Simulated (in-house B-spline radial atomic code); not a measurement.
# Db⁴⁷⁺: excited configurations

Aim: the energies of several excited configurations of Db⁴⁷⁺ above a reference configuration, each from its own self-consistent run.

Method: Dirac-Hartree-Fock, average of configuration, Fermi nucleus, basis-set limit. Code: in-house B-spline radial atomic code version 1.

## Step 1: The atom as given

- element: dubnium (Z = 105)
- charge: +47
- electrons: 58
- configuration: [Kr] 4d10 4f12
- Hamiltonian: Dirac-Coulomb
- nucleus: Fermi, rms radius 5.960 fm

Outer shells as boxes (Hund's rule):

[Kr] 4d10 4f12
```
[Kr] core
4d [↑↓][↑↓][↑↓][↑↓][↑↓]
4f [↑↓][↑↓][↑↓][↑↓][↑↓][↑ ][↑ ]
```

The boxes draw the filling by Hund's rule, which heavy ions in jj coupling don't follow; these runs average over all states of the configuration.

The configuration is taken from the isoelectronic series, and need not be the lowest at this charge.

Settings of the run:

```ini
Z = 105
electrons = 58.0
configuration = [Kr] 4d10 4f12
hamiltonian = dirac
method = hf
spin_polarised = False
nucleus = fermi
rms_radius = 5.959947587995139
mass_number = 268
atomic_mass = 268.125669
speed_of_light = 137.035999084
```

This reference run was done before. Its total energy is -38387.267412 hartree, and its levels are (the highest eight at most):

| orbital | occupation | energy (eV) | <r> (bohr) |
| --- | --- | --- | --- |
| 3d5/2 | 6 | -7090.53 | 0.1191 |
| 4s1/2 | 2 | -4167.63 | 0.2527 |
| 4p1/2 | 2 | -3949.56 | 0.2486 |
| 4p3/2 | 4 | -3411.15 | 0.2841 |
| 4d3/2 | 4 | -3072.95 | 0.2747 |
| 4d5/2 | 6 | -2977.38 | 0.2845 |
| 4f5/2 | 5.14286 | -2547.77 | 0.2611 |
| 4f7/2 | 6.85714 | -2519.83 | 0.2656 |

## Step 2: Configuration [Kr] 4d9 4f12 7f1

Changes to the settings of step 1:

```diff
@@ -2,3 +2,3 @@
 electrons = 58.0
-configuration = [Kr] 4d10 4f12
+configuration = [Kr] 4d9 4f12 7f1
 hamiltonian = dirac
```

From the run's result record (rounded, not every field):

```text
status: converged
iterations: 8
energy [hartree]: {"total": -38302.9053258, "kinetic": 51546.2975373, "nuclear": -98704.4868206, "coulomb": 9365.5257271, "exact_exchange": -510.241769595}
breit [hartree]: {"gaunt": 67.5103, "retardation": -6.900554, "frequency_dependence": -1.887045}
qed [hartree]: {"self_energy": 61.88697, "uehling": -19.41276, "wichmann_kroll": 1.175524}
recoil [hartree]: 0.04163702
total_with_corrections [hartree]: -38200.4912515
orbitals [hartree, bohr; first row names the columns]:
  - ["name", "occ", "eps", "<r>"]
  - ["1s1/2", 2.0, -6029.58, 0.011059]
  - ["2s1/2", 2.0, -1254.8689, 0.045436]
  - ["2p1/2", 2.0, -1218.1514, 0.03596]
  - ["2p3/2", 4.0, -939.32909, 0.04808]
  - ["3s1/2", 2.0, -385.48947, 0.11902]
  - ["3p1/2", 2.0, -368.57778, 0.11081]
  - ["3p3/2", 4.0, -301.11587, 0.13206]
  - ["3d3/2", 4.0, -275.39674, 0.11317]
  - ["3d5/2", 6.0, -263.01292, 0.11918]
  - ["4s1/2", 2.0, -155.07558, 0.25211]
  - ["4p1/2", 2.0, -147.03876, 0.2479]
  - ["4p3/2", 4.0, -127.12127, 0.28317]
  - ["4d3/2", 3.6, -114.83194, 0.27334]
  - ["4d5/2", 5.4, -111.28852, 0.28303]
  - ["4f5/2", 5.1429, -95.546602, 0.25944]
  - ["4f7/2", 6.8571, -94.507713, 0.26386]
  - ["7f5/2", 0.42857, -26.409579, 1.2399]
  - ["7f7/2", 0.57143, -26.287811, 1.2464]
sum_r [bohr^k]: {"-1": 940.506, "1": 11.56521, "2": 4.461614}
energy_minus_base [hartree]: 84.3620862
energy_minus_base_with_corrections [hartree]: 84.2510182
```

It took 0.87 s on 1 thread, shared host.

energy_minus_base is the energy less that of the reference run.

## Step 3: [Kr] 4d10 4f11 7p1

Changes to the settings of step 2:

```diff
@@ -2,3 +2,3 @@
 electrons = 58.0
-configuration = [Kr] 4d9 4f12 7f1
+configuration = [Kr] 4d10 4f11 7p1
 hamiltonian = dirac
```

From the record:

```text
status: converged
iterations: 8
energy [hartree]: {"total": -38325.6152356, "kinetic": 51576.5697353, "nuclear": -98758.2971201, "coulomb": 9367.6902936, "exact_exchange": -511.578144398}
breit [hartree]: {"gaunt": 67.62834, "retardation": -6.918158, "frequency_dependence": -1.889676}
qed [hartree]: {"self_energy": 61.8952, "uehling": -19.41263, "wichmann_kroll": 1.175533}
recoil [hartree]: 0.04166401
total_with_corrections [hartree]: -38223.094959
orbitals [hartree, bohr; first row names the columns]:
  - ["name", "occ", "eps", "<r>"]
  - ["1s1/2", 2.0, -6029.0777, 0.011059]
  - ["2s1/2", 2.0, -1254.5491, 0.045442]
  - ["2p1/2", 2.0, -1217.7809, 0.035965]
  - ["2p3/2", 4.0, -939.03787, 0.048089]
  - ["3s1/2", 2.0, -385.54576, 0.11904]
  - ["3p1/2", 2.0, -368.60517, 0.11084]
  - ["3p3/2", 4.0, -301.18187, 0.13209]
  - ["3d3/2", 4.0, -275.41902, 0.11309]
  - ["3d5/2", 6.0, -263.05279, 0.11907]
  - ["4s1/2", 2.0, -155.1867, 0.25203]
  - ["4p1/2", 2.0, -147.1775, 0.24781]
  - ["4p3/2", 4.0, -127.23138, 0.283]
  - ["4d3/2", 4.0, -114.8143, 0.27334]
  - ["4d5/2", 6.0, -111.26277, 0.28304]
  - ["4f5/2", 4.7143, -95.66696, 0.25919]
  - ["4f7/2", 6.2857, -94.623998, 0.26359]
  - ["7p1/2", 0.33333, -32.605993, 1.0895]
  - ["7p3/2", 0.66667, -30.565276, 1.1632]
sum_r [bohr^k]: {"-1": 941.0185, "1": 11.47286, "2": 4.170026}
energy_minus_base [hartree]: 61.6521764
energy_minus_base_with_corrections [hartree]: 61.6473107
```

It took 0.81 s on 1 thread, shared host.

## Step 4: Run with [Kr] 4d9 4f12 6g1

Changes to the settings of step 3:

```diff
@@ -2,3 +2,3 @@
 electrons = 58.0
-configuration = [Kr] 4d10 4f11 7p1
+configuration = [Kr] 4d9 4f12 6g1
 hamiltonian = dirac
```

From the record:

```text
status: converged
iterations: 8
energy [hartree]: {"total": -38310.0044751, "kinetic": 51553.3370414, "nuclear": -98738.9888552, "coulomb": 9386.04936743, "exact_exchange": -510.402028795}
breit [hartree]: {"gaunt": 67.50633, "retardation": -6.900004, "frequency_dependence": -1.887075}
qed [hartree]: {"self_energy": 61.88725, "uehling": -19.41284, "wichmann_kroll": 1.175529}
recoil [hartree]: 0.04164832
total_with_corrections [hartree]: -38207.5936328
orbitals [hartree, bohr; first row names the columns]:
  - ["name", "occ", "eps", "<r>"]
  - ["1s1/2", 2.0, -6029.2523, 0.011059]
  - ["2s1/2", 2.0, -1254.5421, 0.045436]
  - ["2p1/2", 2.0, -1217.8246, 0.03596]
  - ["2p3/2", 4.0, -939.00201, 0.048079]
  - ["3s1/2", 2.0, -385.14166, 0.11901]
  - ["3p1/2", 2.0, -368.23268, 0.1108]
  - ["3p3/2", 4.0, -300.76155, 0.13205]
  - ["3d3/2", 4.0, -275.04996, 0.11317]
  - ["3d5/2", 6.0, -262.66393, 0.11917]
  - ["4s1/2", 2.0, -154.6967, 0.25212]
  - ["4p1/2", 2.0, -146.66112, 0.24791]
  - ["4p3/2", 4.0, -126.74691, 0.28321]
  - ["4d3/2", 3.6, -114.45932, 0.27338]
  - ["4d5/2", 5.4, -110.917, 0.28308]
  - ["4f5/2", 5.1429, -95.17572, 0.2595]
  - ["4f7/2", 6.8571, -94.136722, 0.26392]
  - ["6g7/2", 0.44444, -33.470167, 0.85573]
  - ["6g9/2", 0.55556, -33.415626, 0.85813]
sum_r [bohr^k]: {"-1": 940.8346, "1": 11.17987, "2": 3.549465}
energy_minus_base [hartree]: 77.2629368
energy_minus_base_with_corrections [hartree]: 77.1486369
```

Wall time 1 s (1 thread, shared host).

## Step 5: Run with [Kr] 4d10 4f11 8f1

Changes to the settings of step 4:

```diff
@@ -2,3 +2,3 @@
 electrons = 58.0
-configuration = [Kr] 4d9 4f12 6g1
+configuration = [Kr] 4d10 4f11 8f1
 hamiltonian = dirac
```

From the record:

```text
status: converged
iterations: 8
energy [hartree]: {"total": -38314.2402401, "kinetic": 51561.9080426, "nuclear": -98714.7220196, "coulomb": 9350.05688467, "exact_exchange": -511.483147785}
breit [hartree]: {"gaunt": 67.60056, "retardation": -6.914173, "frequency_dependence": -1.88812}
qed [hartree]: {"self_energy": 61.89016, "uehling": -19.41193, "wichmann_kroll": 1.175476}
recoil [hartree]: 0.04165148
total_with_corrections [hartree]: -38211.7466056
orbitals [hartree, bohr; first row names the columns]:
  - ["name", "occ", "eps", "<r>"]
  - ["1s1/2", 2.0, -6029.4748, 0.011059]
  - ["2s1/2", 2.0, -1254.896, 0.045441]
  - ["2p1/2", 2.0, -1218.1366, 0.035964]
  - ["2p3/2", 4.0, -939.38027, 0.048088]
  - ["3s1/2", 2.0, -385.85321, 0.11904]
  - ["3p1/2", 2.0, -368.91409, 0.11083]
  - ["3p3/2", 4.0, -301.48642, 0.13209]
  - ["3d3/2", 4.0, -275.73025, 0.11308]
  - ["3d5/2", 6.0, -263.36224, 0.11907]
  - ["4s1/2", 2.0, -155.47646, 0.25202]
  - ["4p1/2", 2.0, -147.46697, 0.2478]
  - ["4p3/2", 4.0, -127.51802, 0.28299]
  - ["4d3/2", 4.0, -115.1051, 0.27331]
  - ["4d5/2", 6.0, -111.55257, 0.28301]
  - ["4f5/2", 4.7143, -95.958997, 0.25914]
  - ["4f7/2", 6.2857, -94.915696, 0.26355]
  - ["8f5/2", 0.42857, -19.915683, 1.6841]
  - ["8f7/2", 0.57143, -19.836007, 1.6915]
sum_r [bohr^k]: {"-1": 940.6035, "1": 12.02157, "2": 5.932604}
energy_minus_base [hartree]: 73.0271719
energy_minus_base_with_corrections [hartree]: 72.9956641
```

Run time: 0.86 s. Hardware: 1 thread, shared host.

## Step 6: Run with [Kr] 4d10 4f11 7s1

Changes to the settings of step 5:

```diff
@@ -2,3 +2,3 @@
 electrons = 58.0
-configuration = [Kr] 4d10 4f11 8f1
+configuration = [Kr] 4d10 4f11 7s1
 hamiltonian = dirac
```

From the record:

```text
status: converged
iterations: 8
energy [hartree]: {"total": -38328.0649103, "kinetic": 51583.5259774, "nuclear": -98770.5772771, "coulomb": 9370.58846977, "exact_exchange": -511.602080265}
breit [hartree]: {"gaunt": 67.62457, "retardation": -6.916983, "frequency_dependence": -1.887633}
qed [hartree]: {"self_energy": 61.91822, "uehling": -19.42126, "wichmann_kroll": 1.175993}
recoil [hartree]: 0.04168578
total_with_corrections [hartree]: -38225.5303168
orbitals [hartree, bohr; first row names the columns]:
  - ["name", "occ", "eps", "<r>"]
  - ["1s1/2", 2.0, -6029.0313, 0.011059]
  - ["2s1/2", 2.0, -1254.5077, 0.045442]
  - ["2p1/2", 2.0, -1217.731, 0.035965]
  - ["2p3/2", 4.0, -938.98808, 0.048089]
  - ["3s1/2", 2.0, -385.50122, 0.11904]
  - ["3p1/2", 2.0, -368.55193, 0.11084]
  - ["3p3/2", 4.0, -301.12889, 0.13209]
  - ["3d3/2", 4.0, -275.36735, 0.11309]
  - ["3d5/2", 6.0, -263.00102, 0.11907]
  - ["4s1/2", 2.0, -155.14288, 0.25201]
  - ["4p1/2", 2.0, -147.1245, 0.24781]
  - ["4p3/2", 4.0, -127.17934, 0.28302]
  - ["4d3/2", 4.0, -114.76326, 0.27334]
  - ["4d5/2", 6.0, -111.21194, 0.28305]
  - ["4f5/2", 4.7143, -95.615612, 0.25919]
  - ["4f7/2", 6.2857, -94.572764, 0.2636]
  - ["7s1/2", 1.0, -33.695279, 1.0731]
sum_r [bohr^k]: {"-1": 941.1357, "1": 11.4075, "2": 4.004401}
energy_minus_base [hartree]: 59.2025017
energy_minus_base_with_corrections [hartree]: 59.2119529
```

Wall time 0.74 s (1 thread, shared host).

## Step 7: Energies above the reference

| net move | configuration | energy above the reference (eV) | with Breit, QED, recoil (eV) | largest <r> (bohr) |
| --- | --- | --- | --- | --- |
| 4f → 7s | [Kr] 4d10 4f11 7s1 | 1610.98 | 1611.24 | 1.07 |
| 4f → 7p | [Kr] 4d10 4f11 7p1 | 1677.64 | 1677.51 | 1.16 |
| 4f → 8f | [Kr] 4d10 4f11 8f1 | 1987.17 | 1986.31 | 1.69 |
| 4d → 6g | [Kr] 4d9 4f12 6g1 | 2102.43 | 2099.32 | 0.858 |
| 4d → 7f | [Kr] 4d9 4f12 7f1 | 2295.61 | 2292.59 | 1.25 |

Quantum defects of the promoted electron, δ = n − ζ/√(−2ε) with ζ = 48 and ε its orbital energy in hartree:

| promotion | δ |
| --- | --- |
| 4f → 7s | 1.153 |
| 4f → 7p | 0.928 |
| 4f → 8f | 0.386 |
| 4d → 6g | 0.131 |
| 4d → 7f | 0.387 |

**Reading.** At the bottom stands 4f → 7s (1610.98 eV), at the top 4d → 7f (2295.61 eV). Two partly filled shells share a symmetry and can mix in the average, which may lower the energy, for: 4f → 8f; 4d → 7f. These are averages over configurations, without correlation, not spectroscopic levels.
